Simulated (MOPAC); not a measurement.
# C2H6AlOSi− (SMILES C#[C][AlH2-][O][SiH3]): a chain of runs, part 2 of 2

MOPAC 23.2.5. The steps go on from the part before.

### 5 Base: a transition-state search at MNDOD (run 4)

mol.mop reads:

```
MNDOD CHARGE=-1 GNORM=0.1 TS CYCLES=150 AUX(PRECISION=6) THREADS=1
job C2H6AlOSi

C -2.415069 1 1.955830 1 1.534249 1
C -1.455928 1 1.216765 1 1.509521 1
Al 0.059081 1 0.019865 1 1.366467 1
O 0.302208 1 -0.234110 1 -0.503911 1
Si 1.245993 1 -1.156040 1 -1.646414 1
H -3.249011 1 2.593047 1 1.555965 1
H 1.306103 1 0.629437 1 1.915516 1
H -0.231724 1 -1.311916 1 1.982557 1
H 1.282597 1 -2.563614 1 -1.306526 1
H -0.051041 1 -0.134788 1 -1.814797 1
H 2.650342 1 -0.802487 1 -1.609197 1
```

The run is started by

```sh
$ mopac mol.mop
```

mol.out (excerpt; [...] marks lines left out):

```text
MOPAC v23.2.5
MNDOD CALCULATION RESULTS
[...]
 *  GNORM      - EXIT WHEN GRADIENT NORM DROPS BELOW 0.100
[...]
           Empirical Formula: C2 H6 O Al Si  =    11 atoms
      MOLECULAR POINT GROUP   :   Cs
[...]
 CYCLE:     1 TIME:   0.191 TIME LEFT:  2.00D  GRAD.:    51.944 HEAT:  19.62675
[...]
 CYCLE:    14 TIME:   0.004 TIME LEFT:  2.00D  GRAD.:     0.073 HEAT:  19.80986
[...]
     SCF FIELD WAS ACHIEVED
[...]
          FINAL HEAT OF FORMATION =         19.80986 KCAL/MOL =      82.88445 KJ/MOL
          COSMO AREA              =        163.02 SQUARE ANGSTROMS
          COSMO VOLUME            =        155.59 CUBIC ANGSTROMS
          GRADIENT NORM           =          0.07276          =       0.02194 PER ATOM
          IONIZATION POTENTIAL    =          4.011980 EV
          HOMO LUMO ENERGIES (EV) =         -4.012  4.597
          NO. OF FILLED LEVELS    =         14
          MOLECULAR WEIGHT        =        101.1358         POINT GROUP:  Cs
[...]
                             CARTESIAN COORDINATES
   1    C       -2.431419850     1.974345426     1.485403490
   2    C       -1.477814242     1.228253597     1.464010335
   3   Al        0.055510672     0.032535836     1.446364358
   4    O        0.385463659    -0.364730281    -0.396688375
   5   Si        1.235607774    -1.129345755    -1.742676643
[...]
              NET ATOMIC CHARGES AND DIPOLE CONTRIBUTIONS
  ATOM NO.   TYPE          CHARGE      No. of ELECS.   s-Pop       p-Pop       d-Pop
    1          C          -0.313474        4.3135     1.24400     3.06947
    2          C          -0.212672        4.2127     1.35410     2.85857
    3         Al           0.580110        2.4199     0.74626     1.37647     0.29716
    4          O          -0.466346        6.4663     1.74335     4.72300
    5         Si           0.342364        3.6576     1.31802     2.04792     0.29170
    6          H           0.115546        0.8845     0.88445
    7          H          -0.347231        1.3472     1.34723
    8          H          -0.347232        1.3472     1.34723
    9          H          -0.291852        1.2919     1.29185
   10          H           0.232639        0.7674     0.76736
   11          H          -0.291854        1.2919     1.29185
 DIPOLE           X         Y         Z       TOTAL
 POINT-CHG.    -2.689     1.791    -3.945     5.099
[...]
 * JOB ENDED NORMALLY *
[...]
```

Run time: 0.32 s. Hardware: 1 thread of Arm Neoverse N1, shared host.

Step by step:

| step | energy from the first frame kept (eV) | largest force (eV/Å) |
| --- | --- | --- |
| 0 | 0.0000 | 1.5560 |
| 1 | 0.0380 | 0.0833 |
| 2 | 0.0368 | 0.1130 |
| 3 | 0.0234 | 0.0584 |
| 4 | 0.0143 | 0.1843 |
| 5 | 0.0105 | 0.1318 |
| 6 | 0.0089 | 0.1676 |
| 7 | 0.0081 | 0.0346 |
| 8 | 0.0080 | 0.0121 |
| 9 | 0.0080 | 0.0084 |
| 10 | 0.0079 | 0.0037 |
| 11 | 0.0081 | 0.0306 |
| 12 | 0.0079 | 0.0033 |
| 13 | 0.0079 | 0.0020 |

After the run. Bond lengths: C1–C2 1.211 Å, C2–Al3 1.945 Å, Al3–O4 1.914 Å, O4–Si5 1.766 Å, C1–H6 1.051 Å, Al3–H7 1.495 Å, Al3–H8 1.495 Å, Si5–H9 1.446 Å, Si5–H10 1.670 Å, Si5–H11 1.446 Å. Some angles: C1–C2–Al3 179.5°, C2–Al3–O4 105.8°, Al3–O4–Si5 155.1°, C2–C1–H6 179.9°, C2–Al3–H7 110.5°, C2–Al3–H8 110.5°, O4–Al3–H7 109.0°, O4–Al3–H8 109.0°, O4–Si5–H9 112.3°, O4–Si5–H10 44.9°.

### 6 Base: vibrational wavenumbers at MNDOD (run 5)

job.mop reads:

```
MNDOD CHARGE=-1 FORCE THERMO AUX(PRECISION=6) THREADS=1
C2H6AlOSi

C -2.431420 1 1.974345 1 1.485403 1
C -1.477814 1 1.228254 1 1.464010 1
Al 0.055511 1 0.032536 1 1.446364 1
O 0.385464 1 -0.364730 1 -0.396688 1
Si 1.235608 1 -1.129346 1 -1.742677 1
H -3.259327 1 2.621138 1 1.505368 1
H 1.256623 1 0.712154 1 2.021111 1
H -0.260953 1 -1.237043 1 2.169554 1
H 1.271921 1 -2.569589 1 -1.621106 1
H -0.072126 1 -0.100993 1 -1.602379 1
H 2.644712 1 -0.805616 1 -1.755744 1
```

The run is started by

```sh
$ mopac job.mop
```

job.out:

```text
MOPAC v23.2.5
MNDOD CALCULATION RESULTS
[...]
           Empirical Formula: C2 H6 O Al Si  =    11 atoms
      MOLECULAR POINT GROUP   :   Cs
[...]
 DIPOLE           X         Y         Z       TOTAL
 POINT-CHG.   -18.175     1.910     0.254    18.277
 HYBRID         0.363     1.103     0.135     1.169
 SUM          -17.812     3.013     0.390    18.069
          GRADIENT NORM =   0.12090
[...]
         ENERGY IS NOT MEANINGFULL. ZERO POINT ENERGY PRINTED
[...]
 FREQUENCY         -2533.24         O  4 -- H 10         -50.5% (-94.6%)     80.5%
[...]
 FREQUENCY            37.44         Si 5 -- H  9         +31.3% (909.3%)     20.3%
[...]
 FREQUENCY          2177.38         C  1 -- C  2         +66.1% (101.9%)    100.0%
[...]
 FREQUENCY          2257.27         Si 5 -- H  9         +49.8% ( 71.5%)     98.0%
[...]
 FREQUENCY          2293.45         Si 5 -- H 11         +49.7% ( 69.8%)     98.4%
[...]
 FREQUENCY          3680.17         C  1 -- H  6         +96.8% ( 99.7%)    100.0%
[...]
   TEMP. (K)   PARTITION FUNCTION   H.O.F.    ENTHALPY  HEAT CAPACITY ENTROPY
                                   KCAL/MOL   CAL/MOLE    CAL/K/MOL  CAL/K/MOL
 298.00  VIB.     0.2418D+03                  3312.2196    21.1282    22.0210
         ROT.     0.2768D+06                   888.3052     2.9809    27.8832
         INT.     0.6692D+08                  4200.5248    24.1091    49.9043
         TRA.     0.9834D+27                  1480.5087     4.9681    39.7494
         TOT.                       19.810    5681.0335    29.0772    89.6537
 200.00  VIB.     0.3723D+02                  1546.8829    14.7194    14.9228
         ROT.     0.1522D+06                   596.1780     2.9809    26.6945
[...]
           FORCE CONSTANT IN CARTESIAN COORDINATES (Millidynes/A)
    ATOM   CHEMICAL       X               Y               Z
   NUMBER   SYMBOL  FORCE CONSTANT  FORCE CONSTANT  FORCE CONSTANT
      1       C       23.707641        1.238942        1.234094
      2       C       19.229328        0.853795        0.879455
      3      Al        3.674299        3.352042        3.394073
      4       O        1.936534        3.128174        0.546861
      5      Si        4.870622        2.753009        3.813674
      6       H        7.355512        0.371501        0.370119
      7       H        0.514558        0.812820        1.344893
      8       H        0.516066        0.497760        1.658445
      9       H        1.369767        0.278482        1.955964
     10       H        1.871173       -3.158545        0.041878
[...]
 * JOB ENDED NORMALLY *
[...]
```

It took 0.45 s on 1 thread of Arm Neoverse N1, shared host.

### 7 Base: a reaction path at MNDOD (path step 0.1 angstrom) (run 6)

c2h6alosi.mop reads:

```
X-PRIORITY=0.1 CYCLES=60 IRC=1* CHARGE=-1 MNDOD AUX(PRECISION=9) THREADS=1
C2H6AlOSi, MNDOD

C     -2.431420 +1     1.974345 +1     1.485403 +1
C     -1.477814 +1     1.228254 +1     1.464010 +1
Al     0.055511 +1     0.032536 +1     1.446364 +1
O      0.385464 +1    -0.364730 +1    -0.396688 +1
Si     1.235608 +1    -1.129346 +1    -1.742677 +1
H     -3.259327 +1     2.621138 +1     1.505368 +1
H      1.256623 +1     0.712154 +1     2.021111 +1
H     -0.260953 +1    -1.237043 +1     2.169554 +1
H      1.271921 +1    -2.569589 +1    -1.621106 +1
H     -0.072126 +1    -0.100993 +1    -1.602379 +1
H      2.644712 +1    -0.805616 +1    -1.755744 +1
```

The run is started by

```sh
$ mopac c2h6alosi.mop
```

c2h6alosi.out:

```text
MOPAC v23.2.5
MNDOD CALCULATION RESULTS
[...]
          CARTESIAN COORDINATES
    NO.       ATOM           X           Y           Z
     1         C         -2.4314      1.9743      1.4854
     2         C         -1.4778      1.2283      1.4640
     3        Al          0.0555      0.0325      1.4464
     4         O          0.3855     -0.3647     -0.3967
     5        Si          1.2356     -1.1293     -1.7427
     6         H         -3.2593      2.6211      1.5054
     7         H          1.2566      0.7122      2.0211
     8         H         -0.2610     -1.2370      2.1696
     9         H          1.2719     -2.5696     -1.6211
    10         H         -0.0721     -0.1010     -1.6024
    11         H          2.6447     -0.8056     -1.7557
           Empirical Formula: C2 H6 O Al Si  =    11 atoms
      MOLECULAR POINT GROUP   :   Cs
[...]
 DIPOLE           X         Y         Z       TOTAL
 POINT-CHG.   -18.177     1.911     0.255    18.279
 HYBRID         0.364     1.104     0.135     1.170
 SUM          -17.813     3.015     0.390    18.071
          GRADIENT NORM =   0.24492
[...]
     POINT   POTENTIAL  +  ENERGY LOST   =   TOTAL      ERROR    REF%   MOVEMENT
       1      19.80986      0.00000         19.80986   0.00000     1   %  0.0000
[...]
     POINT   POTENTIAL  +  ENERGY LOST   =   TOTAL      ERROR    REF%   MOVEMENT
       1      19.80988      0.00000         19.80988   0.00000     1   %  0.0000
[...]
 * JOB ENDED NORMALLY *
[...]
```

It took 19 s on 1 thread of Arm Neoverse N1, shared host.

Step by step:

| step | energy from the first frame kept (eV) |
| --- | --- |
| 0 | 0.0000 |
| 3 | 0.0037 |
| 6 | 0.0091 |
| 9 | 0.0162 |
| 12 | 0.0255 |
| 15 | 0.0383 |
| 18 | 0.0552 |
| 21 | 0.0785 |
| 24 | 0.1255 |
| 27 | 0.2157 |
| 30 | 0.3564 |
| 33 | 0.6279 |
| 36 | 1.1789 |
| 39 | 2.0434 |
| 42 | 2.2485 |
| 45 | 1.4536 |
| 48 | 0.3693 |
| 51 | -0.6122 |
| 54 | -1.3975 |
| 57 | -1.9797 |
| 60 | -2.3611 |
| 63 | -2.5292 |
| 66 | -2.5606 |
| 69 | -2.5630 |
| 72 | -2.5648 |

### 8 Results

What follows sums up all 2 parts.

```
                                quantity                   value
               run 1, MNDOD: HOMO energy                -6.33 eV
               run 1, MNDOD: LUMO energy                 5.79 eV
             run 1, MNDOD: HOMO–LUMO gap                12.12 eV
         run 1, MNDOD: heat of formation          -92.8 kcal/mol
                base, run 2: HOMO energy                -3.22 eV
                base, run 2: LUMO energy                 5.31 eV
              base, run 2: HOMO–LUMO gap                 8.54 eV
          base, run 2: heat of formation          -33.7 kcal/mol
               run 3, MNDOD: HOMO energy                -4.26 eV
               run 3, MNDOD: LUMO energy                 4.37 eV
             run 3, MNDOD: HOMO–LUMO gap                 8.63 eV
         run 3, MNDOD: heat of formation           19.3 kcal/mol
                base, run 4: HOMO energy                -4.01 eV
                base, run 4: LUMO energy                 4.60 eV
              base, run 4: HOMO–LUMO gap                 8.61 eV
          base, run 4: heat of formation           19.8 kcal/mol
          base, run 5: heat of formation           19.8 kcal/mol
 base, run 5: lowest harmonic wavenumber  2533i cm⁻¹ (imaginary)
base, run 5: highest harmonic wavenumber               3680 cm⁻¹
          base, run 6: heat of formation           19.8 kcal/mol
```

**Reading.** The optimisation (run 1, MNDOD) took 38 steps and changed the energy by -0.560 eV. The optimisation (base, run 2) took 40 steps and changed the energy by -4.514 eV. Bonds broke or formed on the way. 1 mode is imaginary (lowest 2533i cm⁻¹): a first-order saddle point.
